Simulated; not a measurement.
# MnPd: other elements on the same sites

Method: DFT PBE, scalar-relativistic, plane waves, PAW.

## Step 1: The starting structure

It takes space group P4/mmm (No. 123, tetragonal). The conventional cell has a = 3.010 Å, b = 3.010 Å, c = 3.350 Å, α = 90.00°, β = 90.00°, γ = 90.00°. Mn (site symmetry 4/mmm) is surrounded by 8 Pd at 2.71 Å and 4 Mn at 3.01 Å. Pd (site symmetry 4/mmm) has 8 Mn at 2.71 Å and 4 Pd at 3.01 Å as nearest neighbours.

As a file:

```
CELL_PARAMETERS angstrom
3.01009 0.00000 0.00000
0.00000 3.01009 0.00000
0.00000 0.00000 3.35044
ATOMIC_POSITIONS crystal
Mn 0.00000 0.00000 0.00000
Pd 0.50000 0.50000 0.50000
```

It goes back to a database entry, which need not be the stable form.

It is the result of an earlier relaxation at this level (volume 15.18 Å³/atom; gap on the mesh: none (metal), site moments up to 3.9 μB).

## Step 2: Swap Pd → Rh

The start of MnRh: fractional positions of relaxed MnPd, cell scaled by 1.007 to suit the new radii. Atoms that may carry a moment start with parallel spins.

## Step 3: Probe: one point on a coarse mesh (MnRh)

Contents of input.yaml:

```yaml
crystal:
  lattice:
    - [3.0320965565, 0.0, 0.0]
    - [0.0, 3.0320965565, 0.0]
    - [0.0, 0.0, 3.3749307537]
  atoms:
    - { symbol: Mn, position: [0.0, 0.0, 0.0], spin: 4.0 }
    - { symbol: Rh, position: [0.5, 0.5, 0.5] }
basis:
  ecutwfc: 420
kpoints:
  mp_grid: { grid: [6, 6, 6] }
hamiltonian:
  xc: pbe
scf:
  occupations: { method: gaussian, width: 0.1 }
  lower_state_search: "off"
output:
  forces: true
  stress: true
  eigenvalues: true
  populations: true
magnetization:
  spin_polarized: true
```

Q: Estimate wall time and peak memory on 1 thread of an Arm CPU, shared host.

About 5.8 s, with a peak of 0.3 GiB.
